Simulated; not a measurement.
# Zn on a two-dimensional sheet of GaN of the honeycomb type: a line through an energy map, part 3 of 4

How does the energy of Zn on a two-dimensional sheet of GaN of the honeycomb type (8 atoms of substrate and one adsorbate in a 2 × 2 cell) vary with height of Zn9 above the plane of Ga1, at position of Zn9 along the long diagonal of the hexagonal surface cell, from above Ga1 = 1.23 Å?

DFT PBE+D3(BJ), scalar-relativistic, plane waves, PAW. Earlier steps stand in the parts before.

## 6. Point (1.23 Å, 3.49 Å)

input.yaml reads:

```yaml
crystal:
  lattice:
    - [6.4131457442, -1.0e-10, 0.0]
    - [-3.206572872, 5.5539471327, 0.0]
    - [0.0, 0.0, 17.0]
  atoms:
    - { symbol: Ga, position: [0.1666666667, 0.3333333333, 0.2352941176] }
    - { symbol: Ga, position: [0.1666666667, 0.8333333333, 0.2352941176] }
    - { symbol: Ga, position: [0.6666666667, 0.3333333333, 0.2352941176] }
    - { symbol: Ga, position: [0.6666666667, 0.8333333333, 0.2352941176] }
    - { symbol: "N", position: [0.3333333333, 0.1666666667, 0.2352941176] }
    - { symbol: "N", position: [0.3333333333, 0.6666666667, 0.2352941176] }
    - { symbol: "N", position: [0.8333333333, 0.1666666667, 0.2352941176] }
    - { symbol: "N", position: [0.8333333333, 0.6666666667, 0.2352941176] }
    - { symbol: Zn, position: [0.2777777778, 0.2222222222, 0.4405882353] }
basis:
  ecutwfc: 420
kpoints:
  mp_grid: { grid: [6, 6, 1] }
hamiltonian:
  xc: pbe
  pseudopotentials: { kind: paw, paw: { folder: soft_1 } }
  dispersion: d3bj
scf:
  occupations: { method: gaussian, width: 0.05 }
output:
  forces: true
  eigenvalues: true
efield:
  axis: 3
  dipole_correction: true
  ramp_width: 0.04
```

Started as:

```bash
$ dft run input.yaml --threads 1 --pin off --max-ram 3072MiB --backend cpu --events-out ev --progress --plain --runs-dir out
```

Log:

```text
Warning: RAYON_NUM_THREADS=1 ignored (pool sized by the plan → 1); use --threads N
Engine: dft, aarch64-unknown-linux-gnu
Pseudopotentials: kind: paw
Pseudopotential: Ga, paw, valence charge 13, recommended cutoff 420 eV (normal), <dir>
Pseudopotential: N, paw, valence charge 5, recommended cutoff 420 eV (normal), <dir>
Pseudopotential: Zn, paw, valence charge 12, recommended cutoff 420 eV (normal), <dir>
Functional definition: PBE
  parameter kappa = 0.804
  parameter beta = 0.06672455060314922
  exchange = pbe_x(kappa = kappa, mu = beta*pi^2/3)
  correlation = pbe_c(beta = beta)
Crystal: 9 atoms, lattice volume = 605.511 Å³
Basis set: ecut = 420 eV, 11889 PW (Γ), exchange–correlation on 90×90×240 points (8 copies of the dense FFT grid, shifted against one another)
Bands: 51, of which v1, the nominal top of the filled ones, is band 42 counted from 1 (41 counted from 0)
Symmetry: 2 space group operations
Space group: Cm (ITA 8), of the structure as read, at distance tolerance 8.5e-5 Å
k-points: 13 of 36 (time reversal used)
Non-local potential: Ga, projectors of the file, l = 0: 2, l = 1: 2, l = 2: 3, l = 3: 1
Non-local potential: N, projectors of the file, l = 0: 2, l = 1: 2, l = 2: 1
Non-local potential: Zn, projectors of the file, l = 0: 2, l = 1: 2, l = 2: 3, l = 3: 1
PAW form: soft (Blöchl's): semilocal exchange-correlation on the pseudo side does not see the compensation charge
PAW one-centre angular grid: Ga, 590 points (default); XC on 64 Gauss nodes
PAW one-centre angular grid: N, 110 points (default); XC on 64 Gauss nodes
PAW one-centre angular grid: Zn, 590 points (default); XC on 64 Gauss nodes
Initial wavefunctions: pseudopotential atomic-orbital guess
Functional: x = pbe(κ = 0.804, μ = 0.2195149727645171), c = pbe(β = 0.06672455060314922)
SCF iter   1: F=—  HF=-19999.277733 eV  |F-HF|=—  |Δ(HF+E_count)|=         —  Δρ=7.31e-2  dr2=4.31e1  ethr=3.10e-3  p=0.000 e·Å  D=7.85e-6 V/Å  ΔV_dip=-0.00 eV  dr2_dipole=1.53e-1  V_vac-E_F(+/−)=5.95/5.95 eV  ⟨swp⟩=7.8  Hψ=2933  notcnv=0
efield: sawtooth ramp at fractional position 0.8179 (placed from the atoms, in the widest stretch of the axis that holds none; the zero of the levels goes with the place), width 0.0400; the density the first Hamiltonian is built on has a dipole p = 0.000 e·Å; the dipole correction subtracts the counter field D = 7.85e-6 V/Å, which shifts the + side's vacuum level by -0.00 eV against the − side's; the planar-averaged density in the ramp window peaks in size at 4.7e-6 e/Å³
preconditioner: auto → Resta (q_TF=auto, 1.963 Å⁻¹)  ε∞=2.0  [insulator: Δε(μ)=0.431 eV  Ē_g=14.092 eV  σ=0.050 eV  W_gap=1.00  n_scr=70 (ndim 8)  ℏωp=13.8 eV  f_vac=0.661  D(μ)=0.00/eV (n_scr^D=0)  ε∞_Penn≈2.0  vacuum switching on, ρ_ref=1.4e-2 e/Å³]
SCF iter   2: F=—  HF=-19989.231731 eV  |F-HF|=—  |Δ(HF+E_count)|=    1.00e1  Δρ=3.86e-2  dr2=6.18e0  ethr=3.10e-3  p=0.336 e·Å  D=1.00e-1 V/Å  ΔV_dip=-1.71 eV  dr2_dipole=1.60e-1  V_vac-E_F(+/−)=2.89/4.59 eV  ⟨swp⟩=6.0  Hψ=1843  notcnv=0  defer=41
SCF iter   3: F=—  HF=-19987.787622 eV  |F-HF|=—  |Δ(HF+E_count)|=    1.44e0  Δρ=1.18e-2  dr2=5.62e-1  ethr=3.10e-3  p=0.090 e·Å  D=2.68e-2 V/Å  ΔV_dip=-0.46 eV  dr2_dipole=3.58e-3  V_vac-E_F(+/−)=4.49/4.94 eV  ⟨swp⟩=4.0  Hψ=1417  notcnv=0  defer=47
SCF iter   4: F=—  HF=-19987.781291 eV  |F-HF|=—  |Δ(HF+E_count)|=   6.33e-3  Δρ=4.62e-3  dr2=1.16e-1  ethr=6.69e-4  p=-0.020 e·Å  D=-5.85e-3 V/Å  ΔV_dip=0.10 eV  dr2_dipole=9.60e-4  V_vac-E_F(+/−)=4.34/4.24 eV  ⟨swp⟩=3.6  Hψ=1407  notcnv=0  defer=43
SCF iter   5: F=—  HF=-19987.732296 eV  |F-HF|=—  |Δ(HF+E_count)|=   4.90e-2  Δρ=1.51e-3  dr2=1.27e-2  ethr=1.38e-4  p=-0.043 e·Å  D=-1.28e-2 V/Å  ΔV_dip=0.22 eV  dr2_dipole=7.54e-5  V_vac-E_F(+/−)=4.35/4.13 eV  ⟨swp⟩=3.5  Hψ=1309  notcnv=0  defer=43
SCF iter   6: F=—  HF=-19987.729653 eV  |F-HF|=—  |Δ(HF+E_count)|=   2.64e-3  Δρ=5.65e-4  dr2=1.07e-3  ethr=1.51e-5  p=-0.033 e·Å  D=-9.92e-3 V/Å  ΔV_dip=0.17 eV  dr2_dipole=1.69e-6  V_vac-E_F(+/−)=4.33/4.16 eV  ⟨swp⟩=2.5  Hψ=908  notcnv=0  defer=42
SCF iter   7: F=—  HF=-19987.729703 eV  |F-HF|=—  |Δ(HF+E_count)|=   5.05e-5  Δρ=2.06e-4  dr2=1.95e-4  ethr=1.27e-6  p=-0.030 e·Å  D=-8.94e-3 V/Å  ΔV_dip=0.15 eV  dr2_dipole=2.06e-7  V_vac-E_F(+/−)=4.33/4.17 eV  ⟨swp⟩=2.4  Hψ=1148  notcnv=0  defer=42
SCF iter   8: F=—  HF=-19987.729787 eV  |F-HF|=—  |Δ(HF+E_count)|=   8.34e-5  Δρ=5.80e-5  dr2=1.68e-5  ethr=2.33e-7  p=-0.031 e·Å  D=-9.29e-3 V/Å  ΔV_dip=0.16 eV  dr2_dipole=2.29e-8  V_vac-E_F(+/−)=4.33/4.17 eV  ⟨swp⟩=2.9  Hψ=1167  notcnv=0  defer=42
SCF iter   9: F=—  HF=-19987.729762 eV  |F-HF|=—  |Δ(HF+E_count)|=   2.48e-5  Δρ=2.45e-5  dr2=3.29e-6  ethr=2.01e-8  p=-0.031 e·Å  D=-9.31e-3 V/Å  ΔV_dip=0.16 eV  dr2_dipole=1.38e-8  V_vac-E_F(+/−)=4.32/4.17 eV  ⟨swp⟩=2.0  Hψ=857  notcnv=0  defer=42
SCF iter  10: F=—  HF=-19987.729763 eV  |F-HF|=—  |Δ(HF+E_count)|=   1.49e-6  Δρ=1.53e-5  dr2=1.04e-6  ethr=3.91e-9  p=-0.031 e·Å  D=-9.37e-3 V/Å  ΔV_dip=0.16 eV  dr2_dipole=5.08e-9  V_vac-E_F(+/−)=4.32/4.16 eV  ⟨swp⟩=2.0  Hψ=855  notcnv=0  defer=42
SCF iter  11: F=-19987.729763 eV  HF=-19987.729763 eV  |F-HF|=4.33e-8  |Δ(HF+E_count)|=   2.09e-7  Δρ=3.26e-6  dr2=6.93e-8  ethr=1.19e-10  p=-0.031 e·Å  D=-9.41e-3 V/Å  ΔV_dip=0.16 eV  dr2_dipole=2.33e-10  V_vac-E_F(+/−)=4.32/4.16 eV  ⟨swp⟩=15.1  Hψ=4058  notcnv=0
SCF 1 converged in 11 iterations: F = -19987.729763 eV  dr2 = 6.93e-8
SCF converged after 11 iterations
Free energy (F): -19987.729763 eV
Harris-Foulkes:  -19987.729763 eV  (|F-HF|=4.33e-8)
Internal energy: -19987.729763 eV  (E = F + TS)
E sigma→0 (E₀):  -19987.729763 eV
Fermi energy:    -1.641991 eV
Dipole field:    D = -0.009397 V/Å  (p = -0.031446 e·Å, saw-weighted, corrected)
Work function:   Φ+ = 4.3235 eV   Φ− = 4.1638 eV
Levels:          The Fermi level and band energies are counted from a zero that moves with the ramp; work functions are not
--- Per-component energies (eV) ---
  E_band       = -977.938508
  E_kinetic    = 1097.989599
  E_local      = -40469.020945  (includes V_loc(G=0)·N_el)
  E_nonlocal   = 594.650664
  E_hartree    = 20254.128302
  E_xc         = -560.625041
  E_vxc        = -564.065622  (∫ρ·V_xc dr)
  E_paw        = -10385.087305  (= ΣΔE_a)
  E_vpaw       = -2144.760270  (= ΣTr[D̂ρ^β])
  E_aug_tail   = 0.002397  (compensation charges beyond the density's cutoff)
  E_efield     = 0.000148  (sawtooth field / dipole correction)
  E_vefield    = -0.983592  (∫n·V_field dr)
  E_ewald      = 9481.136869
  E_disp       = -0.904451  (pairwise vdW)
  E_smearing   = -0.000000  (= −TS)
  E_closure    = 0.000000  (closes the sum)
  Σ components = -19987.729763   (vs F -19987.729763, Δ=0.00e0)
--- Forces (eV/Å), atoms counted from 1 ---
  atom   1  Ga    -0.03520853     0.02032765     0.06875205
  atom   2  Ga     0.00017383    -0.03486657     0.02239446
  atom   3  Ga     0.03028225     0.01728274     0.02239446
  atom   4  Ga     0.00093741    -0.00054122     0.04035618
  atom   5  N      0.02140374    -0.01235746    -0.03806291
  atom   6  N     -0.00452639     0.00147054    -0.00648834
  atom   7  N     -0.00353672     0.00318470    -0.00648834
  atom   8  N      0.00346726    -0.00200182     0.00185706
  atom   9  Zn    -0.01299198     0.00750093    -0.10475508
  max |Σ_I F_I| component: 4.05e-5 eV/Å
--- Band table (eV; the first three rows and the last of 13) ---
  k-point 0: bands = ["-18.0671", "-17.4457", "-17.4357", "-17.4341", "-16.1692", "-16.1692", "-16.0807", "-16.0770", "-16.0734", "-16.0397", "-16.0370", "-16.0346", "-15.9358", "-15.9347", "-15.9322", "-15.9155", "-15.9145", "-15.8603", "-15.8585", "-15.8567", "-15.2314", "-14.0657", "-14.0559", "-14.0539", "-8.8678", "-8.8659", "-8.8535", "-7.5206", "-7.5200", "-7.5164", "-7.5143", "-7.5129", "-5.4514", "-4.8604", "-4.8598", "-4.8529", "-3.5219", "-3.1214", "-3.1156", "-3.0662", "-3.0660", "-3.0198", "-0.5203", "1.3187", "1.5386", "1.7052", "2.0023", "2.2026", "2.4005", "2.4656", "2.5621"]
  k-point 1: bands = ["-18.0144", "-17.4665", "-17.4341", "-17.4285", "-16.1721", "-16.1496", "-16.0949", "-16.0915", "-16.0878", "-16.0345", "-16.0330", "-16.0282", "-15.9393", "-15.9381", "-15.9321", "-15.9231", "-15.9165", "-15.8808", "-15.8644", "-15.8640", "-15.1943", "-14.2175", "-14.0577", "-14.0518", "-8.7213", "-8.7114", "-8.4938", "-7.5205", "-7.5200", "-7.5162", "-7.5143", "-7.5128", "-5.3421", "-5.1582", "-5.1536", "-4.7538", "-3.7312", "-3.5388", "-3.2553", "-3.2085", "-3.1384", "-3.0262", "-0.0947", "1.2699", "1.5078", "1.7984", "2.1043", "2.2843", "2.4252", "2.5684", "2.6218"]
  k-point 2: bands = ["-17.8750", "-17.5527", "-17.4209", "-17.4146", "-16.1735", "-16.1274", "-16.1225", "-16.1205", "-16.0951", "-16.0247", "-16.0237", "-16.0078", "-15.9512", "-15.9469", "-15.9432", "-15.9400", "-15.9291", "-15.9199", "-15.8740", "-15.8735", "-15.0773", "-14.5528", "-14.0507", "-14.0451", "-8.3590", "-8.3472", "-7.5628", "-7.5201", "-7.5192", "-7.5149", "-7.5127", "-7.5006", "-5.7915", "-5.7859", "-5.0328", "-4.9301", "-4.4612", "-3.9605", "-3.5763", "-3.3698", "-3.1731", "-3.0135", "0.5624", "1.0658", "1.5288", "1.8810", "2.1594", "2.3183", "2.6287", "2.7388", "2.9209"]
  k-point 12: bands = ["-17.7059", "-17.6947", "-17.4152", "-17.4062", "-16.1594", "-16.1579", "-16.1418", "-16.1359", "-16.0226", "-16.0221", "-16.0150", "-16.0148", "-15.9817", "-15.9742", "-15.9554", "-15.9496", "-15.9292", "-15.9203", "-15.8801", "-15.8754", "-14.8684", "-14.8609", "-14.0487", "-14.0406", "-8.1073", "-8.0973", "-7.5211", "-7.5194", "-7.5177", "-7.5138", "-7.5129", "-6.2950", "-6.2859", "-6.1632", "-6.1562", "-4.6094", "-4.4506", "-4.0436", "-4.0300", "-3.4105", "-3.1843", "-2.9852", "0.7130", "1.2039", "1.6107", "1.7752", "2.0055", "2.4333", "2.6808", "2.9379", "3.1156"]
```

It took 82 s on 1 thread of Arm Neoverse N1, shared host; peak memory 0.78 GiB.

This gives gap on the mesh 2.24 eV; ionisation potential 5.45 eV (top face), 5.29 eV (bottom face); electron affinity 3.20 eV (top face), 3.04 eV (bottom face); dipole along +c -0.031 e·Å per cell.

(Continued in part 4 of 4.)
